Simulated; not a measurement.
# C2H8AlBOSi: molecular dynamics

The plan is to follow the molecule's vibrations and see whether its bonds hold. The start is relaxed first. Runs: 148 steps of 1 fs at constant energy, with velocities drawn for 100 K; 279 steps of 0.5 fs under a Langevin thermostat at 500 K. SMILES of the start: BC=CO[SiH2][AlH2].

Method: RKS B3LYP/STO-3G.

### Step 1. The system as given

Bond lengths: B1–C2 1.549 Å, C2–C3 1.308 Å, C3–O4 1.401 Å, O4–Si5 1.690 Å, Si5–Al6 2.379 Å, B1–H7 1.134 Å, B1–H8 1.221 Å, C2–H9 1.095 Å, C3–H10 1.101 Å, Si5–H11 1.431 Å, Si5–H12 1.460 Å, Al6–H13 1.591 Å, Al6–H14 1.567 Å. Angles (14 of 19 angles, heavy atoms first): B1–C2–C3 120.4°, C2–C3–O4 125.6°, C3–O4–Si5 127.0°, O4–Si5–Al6 107.6°, B1–C2–H9 120.0°, C3–C2–H9 119.6°, C2–B1–H7 124.4°, C2–B1–H8 114.9°, C2–C3–H10 119.5°, O4–C3–H10 114.7°, O4–Si5–H11 109.4°, O4–Si5–H12 111.1°, Al6–Si5–H11 109.5°, Al6–Si5–H12 108.0°.

As a file:

```xyz
14

B    -2.8624    0.6203    0.1930
C    -1.6106    1.3877   -0.2990
C    -0.4837    0.7560   -0.5020
O    -0.2601   -0.6076   -0.2716
Si    1.1796   -1.4569   -0.5191
Al    2.7930   -0.5985    1.0044
H    -2.8910   -0.4946    0.4006
H    -3.8657    1.3034    0.3247
H    -1.6539    2.4734   -0.4373
H     0.4117    1.3259   -0.7963
H     1.6303   -1.2479   -1.8615
H     1.0055   -2.8784   -0.2374
H     2.4873   -0.6770    2.5636
H     4.1071    0.0649    0.4668
```

### Step 2. Relaxing the start

input.yaml

```yaml
crystal:
  periodic: [false, false, false]
  atoms:
    - { symbol: B, position_ang: [-2.8624, 0.6203, 0.193] }
    - { symbol: C, position_ang: [-1.6106, 1.3877, -0.299] }
    - { symbol: C, position_ang: [-0.4837, 0.756, -0.502] }
    - { symbol: O, position_ang: [-0.2601, -0.6076, -0.2716] }
    - { symbol: Si, position_ang: [1.1796, -1.4569, -0.5191] }
    - { symbol: Al, position_ang: [2.793, -0.5985, 1.0044] }
    - { symbol: H, position_ang: [-2.891, -0.4946, 0.4006] }
    - { symbol: H, position_ang: [-3.8657, 1.3034, 0.3247] }
    - { symbol: H, position_ang: [-1.6539, 2.4734, -0.4373] }
    - { symbol: H, position_ang: [0.4117, 1.3259, -0.7963] }
    - { symbol: H, position_ang: [1.6303, -1.2479, -1.8615] }
    - { symbol: H, position_ang: [1.0055, -2.8784, -0.2374] }
    - { symbol: H, position_ang: [2.4873, -0.677, 2.5636] }
    - { symbol: H, position_ang: [4.1071, 0.0649, 0.4668] }
basis:
  gaussian: { orbitals: STO-3G }
hamiltonian:
  xc: b3lyp
relax:
  f_tol: 0.02
  max_steps: 40
output:
  orbitals: {}
```

Launch:

```
$ dft run input.yaml --threads 1 --pin off --max-ram 2048MiB --backend cpu --events-out ev --progress --plain --runs-dir out
```

The program printed, shortened:

```text
Warning: RAYON_NUM_THREADS=1 ignored (pool sized by the plan → 1); use --threads N
[...]
Functional definition: B3LYP
[...]
643 factors; integrals over basis functions are off by at most 2.6e-5 eV
[...]
mean field -19167.79265320 eV, -704.4033876087 hartree, gradient 6.7e-5 eV, S^2 0.000000; 0 other end points of the search recorded, 0 dependent functions left out
[...]
reference -19167.79289879 eV, -704.4033966339 hartree; 30, 30 occupied and 16, 16 virtual orbitals, 643 factors
relax step   1: F+E_penalty+E_count = -19167.79265320 eV  Δ(F+E_penalty+E_count) = +0.000e0 eV  max|allowed force component| = 5.036e0 eV/Å  Δτ_max = 0.0000 Å  (23 SCF iters, accepted)
[...]
relax step   4: F+E_penalty+E_count = -19168.55493164 eV  Δ(F+E_penalty+E_count) = -4.887e-2 eV  max|allowed force component| = 5.856e-1 eV/Å  Δτ_max = 0.0948 Å  (28 SCF iters, accepted)
[...]
relax step   7: F+E_penalty+E_count = -19168.61519039 eV  Δ(F+E_penalty+E_count) = -4.696e-3 eV  max|allowed force component| = 5.626e-2 eV/Å  Δτ_max = 0.0724 Å  (28 SCF iters, accepted)
[...]
relax step  10: F+E_penalty+E_count = -19168.62680796 eV  Δ(F+E_penalty+E_count) = -4.882e-3 eV  max|allowed force component| = 1.014e-1 eV/Å  Δτ_max = 0.1261 Å  (28 SCF iters, accepted)
[...]
relax step  13: F+E_penalty+E_count = -19168.63431542 eV  Δ(F+E_penalty+E_count) = -3.720e-3 eV  max|allowed force component| = 6.703e-2 eV/Å  Δτ_max = 0.0946 Å  (28 SCF iters, accepted)
[...]
relax step  14: F+E_penalty+E_count = -19168.63604676 eV  Δ(F+E_penalty+E_count) = -1.731e-3 eV  max|allowed force component| = 1.110e-1 eV/Å  Δτ_max = 0.1037 Å  (27 SCF iters, accepted)
[...]
relax step  15: F+E_penalty+E_count = -19168.63624632 eV  Δ(F+E_penalty+E_count) = -1.996e-4 eV  max|allowed force component| = 1.990e-1 eV/Å  Δτ_max = 0.1345 Å  (28 SCF iters, accepted)
[...]
643 factors; integrals over basis functions are off by at most 2.5e-5 eV
```

### Step 3. The log goes on: start relaxed

The log, continued:

```text
mean field -19168.63693877 eV, -704.4344145311 hartree, gradient 2.1e-5 eV, S^2 0.000000; 0 other end points of the search recorded, 0 dependent functions left out
the calculation of the forces begins
reference -19168.63718355 eV, -704.4344235267 hartree; 30, 30 occupied and 16, 16 virtual orbitals, 643 factors
relax step  16: F+E_penalty+E_count = -19168.63693877 eV  Δ(F+E_penalty+E_count) = -6.925e-4 eV  max|allowed force component| = 1.410e-1 eV/Å  Δτ_max = 0.0175 Å  (22 SCF iters, accepted)
these checks for a lower state are left out or cut short: starts, cluster_reference, orbital_swaps, neighbouring_geometries, increment
643 factors; integrals over basis functions are off by at most 2.5e-5 eV
mean field -19168.63872927 eV, -704.4344803308 hartree, gradient 1.6e-5 eV, S^2 0.000000; 0 other end points of the search recorded, 0 dependent functions left out
the calculation of the forces begins
reference -19168.63897375 eV, -704.4344893151 hartree; 30, 30 occupied and 16, 16 virtual orbitals, 643 factors
relax step  17: F+E_penalty+E_count = -19168.63872927 eV  Δ(F+E_penalty+E_count) = -1.791e-3 eV  max|allowed force component| = 2.267e-2 eV/Å  Δτ_max = 0.0522 Å  (29 SCF iters, accepted)
these checks for a lower state are left out or cut short: starts, cluster_reference, orbital_swaps, neighbouring_geometries, increment
643 factors; integrals over basis functions are off by at most 2.5e-5 eV
mean field evaluation 128: about -19168.6395 eV, gradient 1.7e-1 eV
mean field -19168.63969708 eV, -704.4345158969 hartree, gradient 1.6e-5 eV, S^2 0.000000; 0 other end points of the search recorded, 0 dependent functions left out
the calculation of the forces begins
reference -19168.63994164 eV, -704.4345248844 hartree; 30, 30 occupied and 16, 16 virtual orbitals, 643 factors
relax step  18: F+E_penalty+E_count = -19168.63969708 eV  Δ(F+E_penalty+E_count) = -9.678e-4 eV  max|allowed force component| = 2.037e-2 eV/Å  Δτ_max = 0.0457 Å  (29 SCF iters, accepted)
these checks for a lower state are left out or cut short: starts, cluster_reference, orbital_swaps, neighbouring_geometries, increment
643 factors; integrals over basis functions are off by at most 2.4e-5 eV
mean field -19168.64012063 eV, -704.4345314621 hartree, gradient 1.6e-5 eV, S^2 0.000000; 0 other end points of the search recorded, 0 dependent functions left out
the calculation of the forces begins
reference -19168.64036546 eV, -704.4345404596 hartree; 30, 30 occupied and 16, 16 virtual orbitals, 643 factors
relax step  19: F+E_penalty+E_count = -19168.64012063 eV  Δ(F+E_penalty+E_count) = -4.236e-4 eV  max|allowed force component| = 1.064e-1 eV/Å  Δτ_max = 0.1124 Å  (28 SCF iters, accepted)
these checks for a lower state are left out or cut short: starts, cluster_reference, orbital_swaps, neighbouring_geometries, increment
643 factors; integrals over basis functions are off by at most 2.4e-5 eV
mean field -19168.64050444 eV, -704.4345455669 hartree, gradient 1.4e-5 eV, S^2 0.000000; 0 other end points of the search recorded, 0 dependent functions left out
the calculation of the forces begins
reference -19168.64074927 eV, -704.4345545642 hartree; 30, 30 occupied and 16, 16 virtual orbitals, 643 factors
relax step  20: F+E_penalty+E_count = -19168.64050444 eV  Δ(F+E_penalty+E_count) = -3.838e-4 eV  max|allowed force component| = 5.403e-2 eV/Å  Δτ_max = 0.0071 Å  (21 SCF iters, accepted)
these checks for a lower state are left out or cut short: starts, cluster_reference, orbital_swaps, neighbouring_geometries, increment
643 factors; integrals over basis functions are off by at most 2.4e-5 eV
mean field -19168.64086423 eV, -704.4345587891 hartree, gradient 1.6e-5 eV, S^2 0.000000; 0 other end points of the search recorded, 0 dependent functions left out
the calculation of the forces begins
reference -19168.64110927 eV, -704.4345677940 hartree; 30, 30 occupied and 16, 16 virtual orbitals, 643 factors
relax step  21: F+E_penalty+E_count = -19168.64086423 eV  Δ(F+E_penalty+E_count) = -3.598e-4 eV  max|allowed force component| = 7.535e-3 eV/Å  Δτ_max = 0.0236 Å  (29 SCF iters, accepted)
these checks for a lower state are left out or cut short: starts, cluster_reference, orbital_swaps, neighbouring_geometries, increment
643 factors; integrals over basis functions are off by at most 2.4e-5 eV
mean field -19168.64120234 eV, -704.4345712142 hartree, gradient 1.6e-5 eV, S^2 0.000000; 0 other end points of the search recorded, 0 dependent functions left out
the calculation of the forces begins
reference -19168.64144781 eV, -704.4345802353 hartree; 30, 30 occupied and 16, 16 virtual orbitals, 643 factors
relax step  22: F+E_penalty+E_count = -19168.64120234 eV  Δ(F+E_penalty+E_count) = -3.381e-4 eV  max|allowed force component| = 1.665e-2 eV/Å  Δτ_max = 0.0700 Å  (28 SCF iters, accepted)
these checks for a lower state are left out or cut short: starts, cluster_reference, orbital_swaps, neighbouring_geometries, increment
643 factors; integrals over basis functions are off by at most 2.3e-5 eV
mean field evaluation 160: about -19168.7108 eV, gradient 1.8e0 eV
mean field -19168.64119053 eV, -704.4345707805 hartree, gradient 1.6e-5 eV, S^2 0.000000; 0 other end points of the search recorded, 0 dependent functions left out
the calculation of the forces begins
reference -19168.64143641 eV, -704.4345798164 hartree; 30, 30 occupied and 16, 16 virtual orbitals, 643 factors
relax step  23: F+E_penalty+E_count = -19168.64119053 eV  Δ(F+E_penalty+E_count) = +1.180e-5 eV  max|allowed force component| = 5.263e-2 eV/Å  Δτ_max = 0.0936 Å  (28 SCF iters, rejected (line search))
these checks for a lower state are left out or cut short: starts, cluster_reference, orbital_swaps, neighbouring_geometries, increment
643 factors; integrals over basis functions are off by at most 2.4e-5 eV
mean field -19168.64131556 eV, -704.4345753749 hartree, gradient 1.6e-5 eV, S^2 0.000000; 0 other end points of the search recorded, 0 dependent functions left out
the calculation of the forces begins
reference -19168.64156119 eV, -704.4345844019 hartree; 30, 30 occupied and 16, 16 virtual orbitals, 643 factors
relax step  24: F+E_penalty+E_count = -19168.64131556 eV  Δ(F+E_penalty+E_count) = -1.132e-4 eV  max|allowed force component| = 2.854e-2 eV/Å  Δτ_max = 0.0459 Å  (29 SCF iters, accepted)
these checks for a lower state are left out or cut short: starts, cluster_reference, orbital_swaps, neighbouring_geometries, increment
643 factors; integrals over basis functions are off by at most 2.3e-5 eV
mean field -19168.64145617 eV, -704.4345805424 hartree, gradient 1.6e-5 eV, S^2 0.000000; 0 other end points of the search recorded, 0 dependent functions left out
the calculation of the forces begins
reference -19168.64170200 eV, -704.4345895766 hartree; 30, 30 occupied and 16, 16 virtual orbitals, 643 factors
relax step  25: F+E_penalty+E_count = -19168.64145617 eV  Δ(F+E_penalty+E_count) = -1.406e-4 eV  max|allowed force component| = 2.987e-2 eV/Å  Δτ_max = 0.0640 Å  (28 SCF iters, accepted)
these checks for a lower state are left out or cut short: starts, cluster_reference, orbital_swaps, neighbouring_geometries, increment
643 factors; integrals over basis functions are off by at most 2.3e-5 eV
mean field -19168.64152124 eV, -704.4345829337 hartree, gradient 2.1e-5 eV, S^2 0.000000; 0 other end points of the search recorded, 0 dependent functions left out
the calculation of the forces begins
reference -19168.64176706 eV, -704.4345919675 hartree; 30, 30 occupied and 16, 16 virtual orbitals, 643 factors
relax step  26: F+E_penalty+E_count = -19168.64152124 eV  Δ(F+E_penalty+E_count) = -6.507e-5 eV  max|allowed force component| = 2.394e-2 eV/Å  Δτ_max = 0.0129 Å  (22 SCF iters, accepted)
these checks for a lower state are left out or cut short: starts, cluster_reference, orbital_swaps, neighbouring_geometries, increment
643 factors; integrals over basis functions are off by at most 2.3e-5 eV
mean field evaluation 192: about -19168.6416 eV, gradient 1.2e-5 eV
mean field -19168.64157186 eV, -704.4345847940 hartree, gradient 1.2e-5 eV, S^2 0.000000; 0 other end points of the search recorded, 0 dependent functions left out
the calculation of the forces begins
reference -19168.64181767 eV, -704.4345938274 hartree; 30, 30 occupied and 16, 16 virtual orbitals, 643 factors
relax step  27: F+E_penalty+E_count = -19168.64157186 eV  Δ(F+E_penalty+E_count) = -5.062e-5 eV  max|allowed force component| = 1.802e-2 eV/Å  Δτ_max = 0.0075 Å  (22 SCF iters, accepted)
643 factors; integrals over basis functions are off by at most 2.3e-5 eV
mean field -19168.64157186 eV, -704.4345847940 hartree, gradient 1.2e-5 eV, S^2 0.000000; 1 other end points of the search recorded, 0 dependent functions left out
the calculation of the forces begins
reference -19168.64181767 eV, -704.4345938274 hartree; 30, 30 occupied and 16, 16 virtual orbitals, 643 factors
Total energy: -19168.64181767 eV, -704.4345938274 hartree
Atom 0 at    -2.838319     0.666350     0.494285 Å, force     0.007346    -0.001546     0.006756 eV/Å
Atom 1 at    -1.822930     1.230463    -0.456083 Å, force    -0.004642    -0.004964    -0.000929 eV/Å
Atom 2 at    -0.612657     0.629271    -0.757323 Å, force     0.003879    -0.009365    -0.003454 eV/Å
Atom 3 at    -0.229201    -0.580797    -0.245901 Å, force    -0.002175     0.018018    -0.003069 eV/Å
Atom 4 at     1.424990    -1.106950    -0.556617 Å, force     0.000767    -0.004945    -0.004746 eV/Å
Atom 5 at     2.816725    -0.779461     1.271535 Å, force    -0.001368    -0.003930     0.000392 eV/Å
Atom 6 at    -2.638508    -0.343064     1.056644 Å, force    -0.001676     0.006044    -0.005117 eV/Å
Atom 7 at    -3.846651     1.229990     0.696050 Å, force    -0.001643    -0.001020    -0.001396 eV/Å
Atom 8 at    -1.983012     2.179727    -0.984039 Å, force    -0.001134    -0.000855     0.002014 eV/Å
Atom 9 at     0.092741     1.120612    -1.467657 Å, force     0.000130    -0.002103     0.003589 eV/Å
Atom 10 at     1.845974    -0.420598    -1.768359 Å, force    -0.002292    -0.001913     0.004435 eV/Å
Atom 11 at     1.233174    -2.497072    -0.927939 Å, force     0.001574     0.005439     0.001798 eV/Å
Atom 12 at     2.392058     0.105762     2.405098 Å, force     0.000634    -0.000699     0.000060 eV/Å
Atom 13 at     4.152717    -1.463535     1.269206 Å, force     0.000598     0.001839    -0.000333 eV/Å
Dipole moment:     1.151612    -0.200989    -0.094918 e Å
```

Wall time 2 min (1 thread of Arm Neoverse V2, shared host); peak memory 0.18 GiB.

Step by step:

```tsv
step	energy from step 1 (eV)	largest force component (eV/Å)
1	0.0000	5.0357
2	-0.6464	1.6710
3	-0.7134	1.1389
4	-0.7623	0.5856
5	-0.7948	0.3994
6	-0.8178	0.1255
7	-0.8225	0.0563
8	-0.8269	0.1877
9	-0.8293	0.1425
10	-0.8342	0.1014
11	-0.8361	0.2866
12	-0.8379	0.1808
13	-0.8417	0.0670
14	-0.8434	0.1110
15	-0.8436	0.1990
16	-0.8443	0.1410
17	-0.8461	0.0227
18	-0.8470	0.0204
19	-0.8475	0.1064
20	-0.8479	0.0540
21	-0.8482	0.0075
22	-0.8485	0.0167
23x	-0.8485	0.0526
24	-0.8487	0.0285
25	-0.8488	0.0299
26	-0.8489	0.0239
27	-0.8489	0.0180
```

Step 1 is the start. 1 step was tried and not accepted (marked x).

After: Bond lengths: B1–C2 1.501 Å, C2–C3 1.385 Å, C3–O4 1.369 Å, O4–Si5 1.763 Å, Si5–Al6 2.321 Å, B1–H7 1.173 Å, B1–H8 1.173 Å, C2–H9 1.098 Å, C3–H10 1.115 Å, Si5–H11 1.455 Å, Si5–H12 1.452 Å, Al6–H13 1.500 Å, Al6–H14 1.501 Å. Angles (14 of 19 angles, heavy atoms first): B1–C2–C3 124.5°, C2–C3–O4 123.2°, C3–O4–Si5 117.4°, O4–Si5–Al6 112.4°, B1–C2–H9 122.1°, C3–C2–H9 113.5°, C2–B1–H7 120.8°, C2–B1–H8 120.7°, C2–C3–H10 120.0°, O4–C3–H10 116.8°, O4–Si5–H11 106.1°, O4–Si5–H12 101.9°, Al6–Si5–H11 114.6°, Al6–Si5–H12 114.6°.

### Step 4. Run 1

148 steps of 1 fs at constant energy, with velocities drawn for 100 K, from the relaxed start. H is given a mass of 2.014 u.

input.yaml

```yaml
crystal:
  periodic: [false, false, false]
  atoms:
    - { symbol: B, position_ang: [-2.838319, 0.66635, 0.494285] }
    - { symbol: C, position_ang: [-1.82293, 1.230463, -0.456083] }
    - { symbol: C, position_ang: [-0.612657, 0.629271, -0.757323] }
    - { symbol: O, position_ang: [-0.229201, -0.580797, -0.245901] }
    - { symbol: Si, position_ang: [1.42499, -1.10695, -0.556617] }
    - { symbol: Al, position_ang: [2.816725, -0.779461, 1.271535] }
    - { symbol: H, position_ang: [-2.638508, -0.343064, 1.056644] }
    - { symbol: H, position_ang: [-3.846651, 1.22999, 0.69605] }
    - { symbol: H, position_ang: [-1.983012, 2.179727, -0.984039] }
    - { symbol: H, position_ang: [0.092741, 1.120612, -1.467657] }
    - { symbol: H, position_ang: [1.845974, -0.420598, -1.768359] }
    - { symbol: H, position_ang: [1.233174, -2.497072, -0.927939] }
    - { symbol: H, position_ang: [2.392058, 0.105762, 2.405098] }
    - { symbol: H, position_ang: [4.152717, -1.463535, 1.269206] }
basis:
  gaussian: { orbitals: STO-3G }
hamiltonian:
  xc: b3lyp
md:
  timestep: 1.0
  n_steps: 148
  ensemble: nve
  temperature: 100.0
  initial_velocities: maxwell_boltzmann
  seed: 195377
  masses: [{ species: H, mass: 2.014 }]
```

Launch:

```
$ dft run input.yaml --threads 1 --pin off --max-ram 2048MiB --backend cpu --events-out ev --progress --plain --runs-dir out
```

The program printed, shortened:

```text
Warning: RAYON_NUM_THREADS=1 ignored (pool sized by the plan → 1); use --threads N
[...]
[... 1 set-up line as earlier in the session ...]
[...]
641 factors; integrals over basis functions are off by at most 1.7e-5 eV
[...]
mean field -19168.64159972 eV, -704.4345858179 hartree, gradient 1.3e-5 eV, S^2 0.000000; 0 other end points of the search recorded, 0 dependent functions left out
[...]
reference -19168.64184164 eV, -704.4345947081 hartree; 30, 30 occupied and 16, 16 virtual orbitals, 641 factors
md step     0: t =     0.00 fs  T =   100.0 K  F+E_penalty+E_count = -19168.64159972 eV  E_kin = 0.155112 eV  conserved = -19168.48648773 eV  (24 SCF iters)
[...]
md step    18: t =    18.00 fs  T =    65.9 K  F+E_penalty+E_count = -19168.58810391 eV  E_kin = 0.102257 eV  conserved = -19168.48584663 eV  (23 SCF iters)
[...]
md step    36: t =    36.00 fs  T =    55.1 K  F+E_penalty+E_count = -19168.57114193 eV  E_kin = 0.085396 eV  conserved = -19168.48574633 eV  (22 SCF iters)
[...]
md step    54: t =    54.00 fs  T =    65.6 K  F+E_penalty+E_count = -19168.58757374 eV  E_kin = 0.101772 eV  conserved = -19168.48580221 eV  (30 SCF iters)
[...]
md step    71: t =    71.00 fs  T =    73.6 K  F+E_penalty+E_count = -19168.60026759 eV  E_kin = 0.114188 eV  conserved = -19168.48607930 eV  (30 SCF iters)
md step    72: t =    72.00 fs  T =    67.4 K  F+E_penalty+E_count = -19168.59030664 eV  E_kin = 0.104478 eV  conserved = -19168.48582898 eV  (30 SCF iters)
```

### Step 5. The log goes on: dynamics from the start

Output, continued, shortened:

```text
md step    73: t =    73.00 fs  T =    59.3 K  F+E_penalty+E_count = -19168.57750317 eV  E_kin = 0.091958 eV  conserved = -19168.48554517 eV  (30 SCF iters)
[...]
md step    92: t =    92.00 fs  T =    47.1 K  F+E_penalty+E_count = -19168.55874170 eV  E_kin = 0.073026 eV  conserved = -19168.48571570 eV  (30 SCF iters)
[...]
md step   111: t =   111.00 fs  T =    38.0 K  F+E_penalty+E_count = -19168.54442536 eV  E_kin = 0.058969 eV  conserved = -19168.48545665 eV  (23 SCF iters)
[...]
md step   130: t =   130.00 fs  T =    50.3 K  F+E_penalty+E_count = -19168.56383273 eV  E_kin = 0.077960 eV  conserved = -19168.48587310 eV  (30 SCF iters)
[...]
md step   147: t =   147.00 fs  T =    38.9 K  F+E_penalty+E_count = -19168.54566470 eV  E_kin = 0.060358 eV  conserved = -19168.48530714 eV  (23 SCF iters)
[...]
Atom 4 at     1.340587    -1.203467    -0.490500 Å, force     0.313072     0.078369    -0.041632 eV/Å
Atom 5 at     2.885011    -0.701712     1.163410 Å, force    -0.347846     0.322232     0.290379 eV/Å
Atom 6 at    -2.792919    -0.518379     0.555187 Å, force    -0.318237     0.107479     0.014619 eV/Å
Atom 7 at    -3.976002     1.146735     0.295935 Å, force     0.401432    -0.285328     0.018236 eV/Å
Atom 8 at    -1.840394     2.366589    -0.610009 Å, force     0.438840    -0.125515    -0.148285 eV/Å
Atom 9 at     0.366022     1.274990    -0.924759 Å, force     0.009873     0.265672    -0.106065 eV/Å
Atom 10 at     1.654096    -0.691382    -1.799278 Å, force     0.319696     0.116093    -0.299775 eV/Å
Atom 11 at     1.128606    -2.611912    -0.687216 Å, force    -0.099462    -0.327590     0.041319 eV/Å
Atom 12 at     2.473494     0.083946     2.383521 Å, force     0.010375    -0.108602    -0.150486 eV/Å
Atom 13 at     4.298337    -1.128412     0.997921 Å, force     0.311008    -0.162396    -0.101272 eV/Å
Dipole moment:     1.150163    -0.159576     0.015106 e Å
```

Wall time 8.1 min (1 thread of Arm Neoverse V2, shared host); peak memory 0.12 GiB.

### Step 6. What the atoms did

One step in 8; energies are changes from step 0:

```tsv
time (fs)	T (K)	potential energy change (meV/atom)	total energy change (meV/atom)
0.0	100	0.0	0.00
8.0	51	5.5	0.05
16.0	53	5.2	0.07
24.0	49	5.7	0.08
32.0	50	5.7	0.07
40.0	50	5.6	0.06
48.0	60	4.5	0.06
56.0	55	5.1	0.08
64.0	42	6.5	0.08
72.0	67	3.7	0.05
80.0	56	4.9	0.05
88.0	55	5.1	0.05
96.0	38	7.0	0.08
104.0	59	4.6	0.07
112.0	33	7.5	0.08
120.0	63	4.2	0.05
128.0	52	5.3	0.06
136.0	48	5.8	0.06
144.0	49	5.7	0.06
148.0	43	6.4	0.07
```

time (fs), T (K) and a bar:
```
      0.0        100 ##############################
      6.0         50 #####
     13.0         41 
     19.0         70 ###############
     26.0         46 ##
     32.0         50 ####
     39.0         53 ######
     45.0         48 ###
     51.0         70 ###############
     58.0         52 #####
     64.0         42 #
     71.0         74 #################
     77.0         49 ####
     84.0         47 ###
     90.0         58 ########
     97.0         45 ##
    103.0         61 ##########
    109.0         51 #####
    116.0         42 
    122.0         70 ###############
    129.0         52 ######
    135.0         43 #
    142.0         62 ###########
    148.0         43 #
```

(Part 1 of 2 ends here.)
